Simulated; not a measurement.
# In started on a Zn site and a Zn vacancy in chalcopyrite ZnSiP2, 31 atoms, charge −1, part 3 of 3

PAW.

### Step 5. Run again with functional revPBE

in.yaml reads:

```yaml
crystal:
  lattice:
    - [10.704629, -0.000052, -0.000014]
    - [-0.000026, 5.352314, -0.000007]
    - [-0.000013, -0.000013, 10.445182]
  atoms:
    - { symbol: Zn, position: [0.995095, 0.035848, 0.996916] }
    - { symbol: Zn, position: [0.002671, 0.496242, 0.244337] }
    - { symbol: Zn, position: [0.247047, 0.000637, 0.753431] }
    - { symbol: Zn, position: [0.750526, 0.979949, 0.741625] }
    - { symbol: Zn, position: [0.251072, 0.500589, 0.492143] }
    - { symbol: Zn, position: [0.756880, 0.498860, 0.501558] }
    - { symbol: In, position: [0.499638, 0.510957, 0.241723], spin: 0.286 }
    - { symbol: Si, position: [0.998113, 0.012913, 0.498478] }
    - { symbol: Si, position: [0.492159, 0.005172, 0.496687] }
    - { symbol: Si, position: [0.247585, 0.979774, 0.251026] }
    - { symbol: Si, position: [0.741687, 0.001912, 0.246629] }
    - { symbol: Si, position: [0.255090, 0.495569, 0.008424] }
    - { symbol: Si, position: [0.741988, 0.508277, 0.005900] }
    - { symbol: Si, position: [0.001675, 0.488879, 0.747911] }
    - { symbol: Si, position: [0.501238, 0.489148, 0.756117] }
    - { symbol: P, position: [0.123542, 0.259032, 0.113500] }
    - { symbol: P, position: [0.634878, 0.254327, 0.116159], spin: 0.286 }
    - { symbol: P, position: [0.117220, 0.258207, 0.631942] }
    - { symbol: P, position: [0.608605, 0.240468, 0.622349] }
    - { symbol: P, position: [0.355744, 0.752659, 0.111352], spin: 0.286 }
    - { symbol: P, position: [0.868120, 0.752206, 0.127503] }
    - { symbol: P, position: [0.371078, 0.210681, 0.373773], spin: 0.286 }
    - { symbol: P, position: [0.877589, 0.213827, 0.370857] }
    - { symbol: P, position: [0.133801, 0.735840, 0.363843] }
    - { symbol: P, position: [0.620556, 0.767804, 0.378617], spin: 0.286 }
    - { symbol: P, position: [0.116863, 0.751705, 0.872186] }
    - { symbol: P, position: [0.619176, 0.750518, 0.883380], spin: 0.286 }
    - { symbol: P, position: [0.384895, 0.758489, 0.627334] }
    - { symbol: P, position: [0.892824, 0.747778, 0.625519] }
    - { symbol: P, position: [0.375021, 0.276223, 0.879815], spin: 0.286 }
    - { symbol: P, position: [0.879754, 0.302700, 0.882648] }
  symmetry: { detect: false }
kpoints:
  mp_grid: { grid: [1, 1, 1], shift: [0.25, 0.25, 0.25] }
hamiltonian:
  xc: revpbe
total_charge: -1
magnetization:
  spin_polarized: true
scf:
  occupations: { method: fermi_dirac, width: 0.01 }
  max_iter: 100
output:
  forces: true
  eigenvalues: true
  stress: true
```

Launch:

```sh
> dft run in.yaml --threads 2 --pin off --max-ram 30400MiB --runs-dir r --events-out ev --progress --plain
```

The program printed:

```text
Pseudopotentials: kind: paw
Functional definition: revPBE
  parameter kappa = 1.245
  parameter beta = 0.06672455060314922
  exchange = pbe_x(kappa = kappa, mu = beta*pi^2/3)
  correlation = pbe_c(beta = beta)
Crystal: 31 atoms, lattice volume = 598.452 Å³
Basis set: ecut = 420 eV, 11625 PW (Γ), exchange–correlation on 144×72×144 points (8 copies of the dense FFT grid, shifted against one another)
Bands: 132, of which v1, the nominal top of the filled ones, is band 99 counted from 1 (98 counted from 0)
Symmetry: 1 space group operations
k-points: 1
Non-local potential: Zn, projectors of the file, l = 0: 2, l = 1: 2, l = 2: 3, l = 3: 1
Non-local potential: In, projectors of the file, l = 0: 2, l = 1: 2, l = 2: 2, l = 3: 2
Non-local potential: Si, projectors of the file, l = 0: 2, l = 1: 2, l = 2: 2
Non-local potential: P, projectors of the file, l = 0: 2, l = 1: 2, l = 2: 2
PAW form: soft (Blöchl's): semilocal exchange-correlation on the pseudo side does not see the compensation charge
PAW frozen core: Zn, regenerated for the run's functional, and the local potential with it (the file was generated under x = pbe(κ = 0.804, μ = 0.2195149727645171), c = pbe(β = 0.06672455060314922))
PAW frozen core: In, regenerated for the run's functional, and the local potential with it (the file was generated under x = pbe(κ = 0.804, μ = 0.2195149727645171), c = pbe(β = 0.06672455060314922))
PAW frozen core: Si, regenerated for the run's functional, and the local potential with it (the file was generated under x = pbe(κ = 0.804, μ = 0.2195149727645171), c = pbe(β = 0.06672455060314922))
PAW frozen core: P, regenerated for the run's functional, and the local potential with it (the file was generated under x = pbe(κ = 0.804, μ = 0.2195149727645171), c = pbe(β = 0.06672455060314922))
PAW one-centre angular grid: Zn, 590 points (default); XC on 64 Gauss nodes
PAW one-centre angular grid: In, 590 points (default); XC on 64 Gauss nodes
PAW one-centre angular grid: Si, 110 points (default); XC on 64 Gauss nodes
PAW one-centre angular grid: P, 110 points (default); XC on 64 Gauss nodes
Initial density: superposition of atomic densities (chi_scale 0.1, normalization cell)
Starting moments: Σ|m| = 2.002 μB on 7 of 31 sites
Initial wavefunctions: pseudopotential atomic-orbital guess
Functional: x = revpbe(κ = 1.245, μ = 0.2195149727645171), c = pbe(β = 0.06672455060314922)
SCF iter   1: F=—  HF=-42779.037420 eV  |F-HF|=—  |Δ(HF+E_count)|=         —  Δρ=3.31e-2 (↑3.21e-2 ↓3.31e-2)  dr2=3.11e1  dr2_m=1.07e-1  M=0.000 μB ∫|m|=0.363 μB  β_m=0.30  ethr=3.10e-3  ⟨swp⟩=8.0  Hψ=1328  notcnv=0  defer=26
preconditioner: auto → Resta (q_TF=auto, 2.269 Å⁻¹)  ε∞=6.6  [insulator: Δε(μ)=1.939 eV  Ē_g=8.986 eV  σ=0.010 eV  W_gap=1.00  n_scr=118 (ndim 8)  ℏωp=21.4 eV  f_vac=0.000  D(μ)=0.00/eV (n_scr^D=0)  ε∞_Penn≈6.6]
spin=Collinear: Resta preconditioning applied to the charge; magnetization (m = ρ↑ − ρ↓) channel mixes plain (no charge-response kernel on spin).
SCF iter   2: F=—  HF=-42773.800770 eV  |F-HF|=—  |Δ(HF+E_count)|=    5.24e0  Δρ=1.83e-2 (↑1.73e-2 ↓1.83e-2)  dr2=9.79e0  dr2_m=5.45e-2  M=0.000 μB ∫|m|=0.279 μB  β_m=0.30  ethr=3.10e-3  ⟨swp⟩=3.0  Hψ=464  notcnv=0  defer=54
SCF iter   3: F=—  HF=-42771.617401 eV  |F-HF|=—  |Δ(HF+E_count)|=    2.18e0  Δρ=9.81e-3 (↑9.10e-3 ↓9.81e-3)  dr2=2.15e0  dr2_m=2.81e-2  M=0.000 μB ∫|m|=0.217 μB  β_m=0.30  ethr=3.10e-3  ⟨swp⟩=3.5  Hψ=517  notcnv=0  defer=54
SCF iter   4: F=—  HF=-42771.247085 eV  |F-HF|=—  |Δ(HF+E_count)|=   3.70e-1  Δρ=3.62e-3 (↑3.54e-3 ↓3.62e-3)  dr2=2.63e-1  dr2_m=1.46e-2  M=0.000 μB ∫|m|=0.169 μB  β_m=0.30  ethr=1.09e-3  ⟨swp⟩=4.0  Hψ=432  notcnv=0  defer=54
SCF iter   5: F=—  HF=-42771.294474 eV  |F-HF|=—  |Δ(HF+E_count)|=   4.74e-2  Δρ=1.67e-3 (↑1.67e-3 ↓1.58e-3)  dr2=4.09e-2  dr2_m=7.64e-3  M=0.000 μB ∫|m|=0.132 μB  β_m=0.30  ethr=1.33e-4  ⟨swp⟩=3.0  Hψ=518  notcnv=0  defer=54
SCF iter   6: F=—  HF=-42771.304528 eV  |F-HF|=—  |Δ(HF+E_count)|=   1.01e-2  Δρ=1.26e-3 (↑1.26e-3 ↓1.16e-3)  dr2=2.24e-2  dr2_m=4.03e-3  M=0.000 μB ∫|m|=0.104 μB  β_m=0.30  ethr=2.07e-5  ⟨swp⟩=3.0  Hψ=226  notcnv=0  defer=54
SCF iter   7: F=—  HF=-42771.314031 eV  |F-HF|=—  |Δ(HF+E_count)|=   9.50e-3  Δρ=7.53e-4 (↑6.74e-4 ↓7.53e-4)  dr2=2.18e-3  dr2_m=2.15e-3  M=0.000 μB ∫|m|=0.082 μB  β_m=0.30  ethr=1.13e-5  ⟨swp⟩=3.5  Hψ=423  notcnv=0  defer=54
Mixer restart at iter 7: flushing history
spin-set hold released at iteration 7 (site moments contracting): the magnetisation degrees of freedom join the quasi-Newton model from the next iteration; the mixer history was flushed
SCF iter   8: F=—  HF=-42771.315855 eV  |F-HF|=—  |Δ(HF+E_count)|=   1.82e-3  Δρ=5.55e-4 (↑4.99e-4 ↓5.55e-4)  dr2=1.16e-3  dr2_m=1.16e-3  M=0.000 μB ∫|m|=0.064 μB  β_m=0.65  ethr=1.10e-6  ⟨swp⟩=2.0  Hψ=284  notcnv=0  defer=54
SCF iter   9: F=—  HF=-42771.318771 eV  |F-HF|=—  |Δ(HF+E_count)|=   2.92e-3  Δρ=1.01e-4 (↑1.01e-4 ↓9.55e-5)  dr2=1.47e-4  dr2_m=8.69e-6  M=0.000 μB ∫|m|=0.012 μB  β_m=0.69  ethr=5.84e-7  ⟨swp⟩=2.0  Hψ=410  notcnv=0  defer=54
SCF iter  10: F=—  HF=-42771.318890 eV  |F-HF|=—  |Δ(HF+E_count)|=   1.19e-4  Δρ=5.02e-5 (↑4.92e-5 ↓5.02e-5)  dr2=3.83e-5  dr2_m=2.11e-6  M=0.000 μB ∫|m|=0.005 μB  β_m=0.64  ethr=7.45e-8  ⟨swp⟩=2.0  Hψ=367  notcnv=0  defer=54
SCF iter  11: F=—  HF=-42771.319105 eV  |F-HF|=—  |Δ(HF+E_count)|=   2.15e-4  Δρ=1.81e-5 (↑1.81e-5 ↓1.77e-5)  dr2=9.06e-6  dr2_m=5.08e-7  M=0.000 μB ∫|m|=0.003 μB  β_m=0.82  ethr=1.93e-8  ⟨swp⟩=2.0  Hψ=420  notcnv=0  defer=54
SCF iter  12: F=—  HF=-42771.319122 eV  |F-HF|=—  |Δ(HF+E_count)|=   1.66e-5  Δρ=1.10e-5 (↑1.10e-5 ↓1.07e-5)  dr2=2.93e-6  dr2_m=5.50e-8  M=0.000 μB ∫|m|=0.001 μB  β_m=0.91  ethr=4.57e-9  ⟨swp⟩=2.0  Hψ=398  notcnv=0  defer=54
SCF iter  13: F=—  HF=-42771.319126 eV  |F-HF|=—  |Δ(HF+E_count)|=   3.55e-6  Δρ=4.06e-6 (↑4.06e-6 ↓3.99e-6)  dr2=3.12e-7  dr2_m=5.85e-10  M=0.000 μB ∫|m|=0.000 μB  β_m=0.76  ethr=1.48e-9  ⟨swp⟩=2.0  Hψ=398  notcnv=0  defer=54
SCF iter  14: F=—  HF=-42771.319126 eV  |F-HF|=—  |Δ(HF+E_count)|=   6.34e-9  Δρ=2.34e-6 (↑2.29e-6 ↓2.34e-6)  dr2=7.32e-8  dr2_m=3.64e-9  M=0.000 μB ∫|m|=0.000 μB  β_m=0.69  ethr=5.05e-11  ⟨swp⟩=17.5  Hψ=1709  notcnv=0
SCF iter  15: F=—  HF=-42771.319126 eV  |F-HF|=—  |Δ(HF+E_count)|=  5.75e-10  Δρ=8.62e-7 (↑8.01e-7 ↓8.62e-7)  dr2=6.32e-9  dr2_m=2.16e-9  M=0.000 μB ∫|m|=0.000 μB  β_m=0.84  ethr=3.70e-11  ⟨swp⟩=3.0  Hψ=644  notcnv=0
SCF iter  16: F=-42771.319126 eV  HF=-42771.319126 eV  |F-HF|=1.46e-10  |Δ(HF+E_count)|=   1.13e-8  Δρ=2.36e-7 (↑2.36e-7 ↓2.28e-7)  dr2=7.47e-10  dr2_m=1.28e-10  M=0.000 μB ∫|m|=0.000 μB  ethr=3.19e-12  ⟨swp⟩=3.5  Hψ=660  notcnv=0
SCF 1 converged in 16 iterations: F = -42771.319126 eV  dr2 = 7.47e-10
WARN: the starting moments were not kept: the SCF closed with an absolute magnetisation of 4.7e-5 μB, where they sum to 2.002 μB in size (7 sites). That is at most 0.1 of that sum. Measured as dr2_m measures the in/out step, that magnetisation stands 3.5e-11 eV from none, at or under the dr2_threshold of 1.0e-7 eV: it is no larger than a step whose dr2_m would equal this threshold. The system may [...]
SCF converged after 16 iterations
Magnetization: 0.0000 μB (99.0000 up, 99.0000 down)
Absolute magnetization: 0.0000 μB (∫|ρ↑−ρ↓|, with the PAW one-centre terms)
Spin contamination: 0.0000 ħ² per cell (⟨S²⟩ above its minimum at these occupations)
Per-site moments (μB) at R_I (Å): [(1.797275120738169e-8, 0.9037761374615468), (-1.0700836046910298e-8, 0.9364510097656165), (6.436367828039231e-8, 0.9456824429409998), (9.086627832941641e-8, 0.9528003108807187), (2.7359517013145068e-8, 0.9184269068309013), (6.516916460398965e-8, 0.9734582743547359), (3.082384167651428e-7, 0.977007554340385), (2.5300522790921804e-7, 0.8845112902392429), (9.3952853 [...]
Free energy (F): -42771.319126 eV
Harris-Foulkes:  -42771.319126 eV  (|F-HF|=1.46e-10)
Internal energy: -42771.319126 eV  (E = F + TS)
E sigma→0 (E₀):  -42771.319126 eV
Fermi energy:    7.742193 eV
--- Per-component energies (eV) ---
  E_band       = 137.736793
  E_kinetic    = 2518.110415
  E_local      = -15760.472665  (includes V_loc(G=0)·N_el)
  E_nonlocal   = 4773.952587
  E_hartree    = 6588.399264
  E_xc         = -2492.434352
  E_vxc        = -1786.563708  (∫ρ·V_xc dr)
  E_paw        = -28396.628668  (= ΣΔE_a)
  E_vpaw       = -2784.086623  (= ΣTr[D̂ρ^β])
  E_aug_tail   = -0.002013  (compensation charges beyond the density's cutoff)
  E_ewald      = -10001.423969
  E_core_change = -0.819724  (= ΣΔE_core)
  E_smearing   = -0.000000  (= −TS)
  E_closure    = 0.000000  (closes the sum)
  E_deformation_potential = -12.931044  (in the stress; not in F)
  Σ components = -42771.319126   (vs F -42771.319126, Δ=0.00e0)
--- Forces (eV/Å), atoms counted from 1 ---
  atom   1  Zn    -0.41466396    -1.74147985    -0.32947739
  atom   2  Zn    -0.63950883    -0.04570321     0.09231032
  atom   3  Zn     0.59305050     0.18558013     0.26876215
  atom   4  Zn    -0.10084253     0.44642751     0.86594828
  atom   5  Zn     0.57027320    -0.18682738     1.19248683
  atom   6  Zn    -0.18166188    -0.26269904     0.08767377
  atom   7  In    -0.94088591    -0.44922653    -0.29990305
  atom   8  Si     1.64095511    -1.42358260     0.40984536
  atom   9  Si     0.76942068    -0.96689229     1.13446326
  atom  10  Si    -0.46657009     0.93289809    -1.80374475
  atom  11  Si     0.62193578    -0.13894875    -0.20529834
  atom  12  Si    -1.95234802    -0.33181063    -2.65776392
  atom  13  Si     1.12012509     1.60452034    -1.24559191
  atom  14  Si     0.04755476     1.96317847     1.11430781
  atom  15  Si     0.09179480     1.35796463     0.40280725
  atom  16  P      1.53946465    -1.05115732     1.68686638
  atom  17  P     -0.41125595    -2.43031791    -0.17635991
  atom  18  P      0.69347656    -1.03583001    -1.72172750
  atom  19  P      0.92218541     0.44060891    -0.13433198
  atom  20  P      1.44125565     2.56960757     0.64890014
  atom  21  P     -0.50128404     0.52688467    -0.23969933
  atom  22  P     -0.88121415     0.86719680    -0.41219136
  atom  23  P     -0.80921109     1.19749207    -0.37245837
  atom  24  P     -1.83163379     1.38100380     1.54436385
  atom  25  P      1.33350794     0.94037120     0.89599863
  atom  26  P      0.41728542    -1.01431624     0.73373701
  atom  27  P     -0.40813971    -0.26920892    -0.21746790
  atom  28  P     -0.20324470    -0.85523368    -0.12140304
  atom  29  P     -0.59381573     0.11551035    -0.54732412
  atom  30  P      0.15636945    -1.03869445     0.14827547
  atom  31  P     -1.62237719    -1.28731605    -0.74200189
  max |Σ_I F_I| component: 2.58e-6 eV/Å
--- Stress (GPa, compression-positive) ---
        6.779040       0.503458      -0.654241
        0.503458       6.629551      -0.052007
       -0.654241      -0.052008       5.396218
  P = ⅓ Tr σ = 6.2683 GPa (62.683 kbar)
--- Band table (eV) ---
  k-point 0 ↑: bands = ["-7.9741", "-7.9015", "-7.8671", "-7.6824", "-7.6555", "-6.1009", "-5.7177", "-5.4514", "-5.2636", "-4.7159", "-4.6158", "-4.3158", "-4.1538", "-3.9482", "-3.8513", "-3.7123", "-3.5350", "-3.4477", "-3.1672", "-3.0906", "-2.8097", "-1.1988", "-0.9554", "-0.6647", "-0.5007", "-0.3413", "-0.2646", "-0.2197", "-0.1556", "-0.0780", "-0.0383", "0.0039", "0.0174", "0.0321", "0.0520", "0.0656", "0.0851", "0.1075", "0.1256", "0.1644", "0.1837", "0.2179", "0.2371", "0.2585", "0.2853", "0.3363", "0.3863", "0.4178", "0.4435", "0.4739", "0.4816", "0.5128", "0.5344", "0.5526", "0.5787", "0.6481", "0.7866", "1.1597", "1.2034", "1.4537", "1.7016", "1.9070", "2.0113", "2.3441", "2.4941", "2.6242", "2.7102", "2.8185", "2.9415", "3.0274", "3.1203", "3.2845", "3.4049", "3.4861", "3.7103", "3.8626", "4.0404", "4.1315", "4.2722", "4.3251", "4.4526", "4.5815", "4.6925", "4.7871", "4.9081", "5.0014", "5.1539", "5.2239", "5.4055", "5.5071", "5.6897", "5.8344", "5.8958", "6.0739", "6.3041", "6.4300", "6.6265", "6.7740", "6.8979", "8.5865", "8.8515", "8.9184", "9.1029", "9.2239", "9.3109", "9.4864", "9.5512", "9.6440", "9.6837", "9.7894", "9.8768", "9.9646", "10.0854", "10.1750", "10.3639", "10.5059", "10.6294", "10.6881", "10.8310", "10.9635", "11.0565", "11.1976", "11.3209", "11.4676", "11.5592", "11.5986", "11.7163", "11.8662", "11.9451", "12.0643", "12.1410", "12.2096"]
  k-point 0 ↓: bands = ["-7.9741", "-7.9015", "-7.8671", "-7.6824", "-7.6555", "-6.1009", "-5.7177", "-5.4514", "-5.2636", "-4.7159", "-4.6158", "-4.3158", "-4.1538", "-3.9482", "-3.8513", "-3.7123", "-3.5350", "-3.4478", "-3.1672", "-3.0906", "-2.8097", "-1.1988", "-0.9554", "-0.6647", "-0.5007", "-0.3413", "-0.2646", "-0.2197", "-0.1556", "-0.0780", "-0.0383", "0.0039", "0.0174", "0.0321", "0.0520", "0.0656", "0.0851", "0.1075", "0.1256", "0.1644", "0.1837", "0.2179", "0.2371", "0.2585", "0.2853", "0.3363", "0.3863", "0.4178", "0.4435", "0.4739", "0.4816", "0.5128", "0.5344", "0.5526", "0.5787", "0.6481", "0.7866", "1.1597", "1.2034", "1.4537", "1.7016", "1.9070", "2.0113", "2.3441", "2.4941", "2.6242", "2.7102", "2.8185", "2.9415", "3.0274", "3.1203", "3.2845", "3.4049", "3.4861", "3.7103", "3.8626", "4.0404", "4.1315", "4.2722", "4.3251", "4.4526", "4.5815", "4.6925", "4.7871", "4.9081", "5.0014", "5.1539", "5.2239", "5.4055", "5.5071", "5.6897", "5.8344", "5.8958", "6.0739", "6.3041", "6.4300", "6.6265", "6.7740", "6.8979", "8.5865", "8.8515", "8.9184", "9.1029", "9.2239", "9.3109", "9.4864", "9.5512", "9.6440", "9.6837", "9.7894", "9.8768", "9.9646", "10.0854", "10.1750", "10.3639", "10.5059", "10.6294", "10.6881", "10.8310", "10.9635", "11.0565", "11.1976", "11.3209", "11.4676", "11.5592", "11.5986", "11.7163", "11.8662", "11.9451", "12.0643", "12.1410", "12.2096"]
```

Run time: 23 s. Hardware: 2 threads of AMD EPYC 7R13, shared host; peak memory 1.3 GiB.

The moments did not stay on the atoms that were seeded.

Compared with the base run, forces by 0.067 eV/Å rms; frontier spacing 1.69 eV (base 1.59). Total energies of different functionals, charges or dispersion terms don't compare.

### Step 6. Run again with xc grid 2, mixing beta 0.6

in.yaml, as its differences from that of step 5:

```diff
@@ -40,4 +40,5 @@
   mp_grid: { grid: [1, 1, 1], shift: [0.25, 0.25, 0.25] }
+basis: { xc_grid: 2 }
 hamiltonian:
-  xc: revpbe
+  xc: pbesol
 total_charge: -1
@@ -48,2 +49,3 @@
   max_iter: 100
+  mixing: { beta: 0.6 }
 output:
```

Launch:

```sh
> dft run in.yaml --threads 2 --pin off --max-ram 30400MiB --runs-dir r --events-out ev --progress --plain
```

The program printed (excerpt; [...] marks lines left out):

```text
Pseudopotentials: kind: paw
Functional definition: PBEsol
[...]
Crystal: 31 atoms, lattice volume = 598.452 Å³
Basis set: ecut = 420 eV, 11625 PW (Γ), exchange–correlation on 144×72×144 points (8 copies of the dense FFT grid, shifted against one another)
Bands: 132, of which v1, the nominal top of the filled ones, is band 99 counted from 1 (98 counted from 0)
Symmetry: 1 space group operations
k-points: 1
[...]
Starting moments: Σ|m| = 2.002 μB on 7 of 31 sites
[...]
WARN: the starting moments were not kept: the SCF closed with an absolute magnetisation of 3.6e-5 μB, where they sum to 2.002 μB in size (7 sites). That is at most 0.1 of that sum. Measured as dr2_m measures the in/out step, that magnetisation stands 2.1e-11 eV from none, at or under the [...]
  atom   2  Zn    -0.59001594    -0.04148507     0.07456119
  atom   3  Zn     0.54771481     0.18207183     0.24945727
  atom   4  Zn    -0.10535704     0.40749005     0.81596727
  atom   5  Zn     0.53382799    -0.17774881     1.12861427
  atom   6  Zn    -0.17762006    -0.24989164     0.08136340
  atom   7  In    -0.89711913    -0.43860437    -0.27213780
  atom   8  Si     1.61014367    -1.38113797     0.40683682
[...]
--- Stress (GPa, compression-positive) ---
        2.357015       0.513946      -0.722745
        0.513946       2.243518      -0.071034
       -0.722745      -0.071034       1.166539
  P = ⅓ Tr σ = 1.9224 GPa (19.224 kbar)
--- Band table (eV) ---
[...]
```

Wall time 20 s (2 threads of AMD EPYC 7R13, shared host); peak memory 1.3 GiB.

The moments did not stay on the atoms that were seeded.

Against the first run: energy 0.0 meV/atom; forces by 0.000 eV/Å rms; frontier spacing 1.59 eV (base 1.59).

### Step 7. Summary of results

What follows sums up all 3 parts.

| settings | status | cycles | time | energy from base (meV/atom) | forces from base (eV/Å rms) | filled to empty level on the mesh (eV) |
| --- | --- | --- | --- | --- | --- | --- |
| base | converged | 16 | 40 s (2 CPU threads) | 0 | 0 | 1.59 |
| mixing beta 0.4, xc grid 1, at most 6 cycles | not converged | - | 18 s (2 CPU threads) | - | - | - |
| charge changed by -2, density cutoff ratio 1, mixing beta 0.2 | converged, settings too loose | 17 | 20 s (2 CPU threads) | - | 0.204 | 0.23 |
| functional revPBE | converged | 16 | 23 s (2 CPU threads) | - | 0.067 | 1.69 |
| xc grid 2, mixing beta 0.6 | converged | 13 | 20 s (2 CPU threads) | 0.0 | 0.000 | 1.59 |

Among these variants the forces move most with charge changed by -2, density cutoff ratio 1, mixing beta 0.2 (0.204 eV/Å rms) and least with xc grid 2, mixing beta 0.6 (0.000). 1 of 4 variants gave no result: mixing beta 0.4, xc grid 1, at most 6 cycles (not converged).
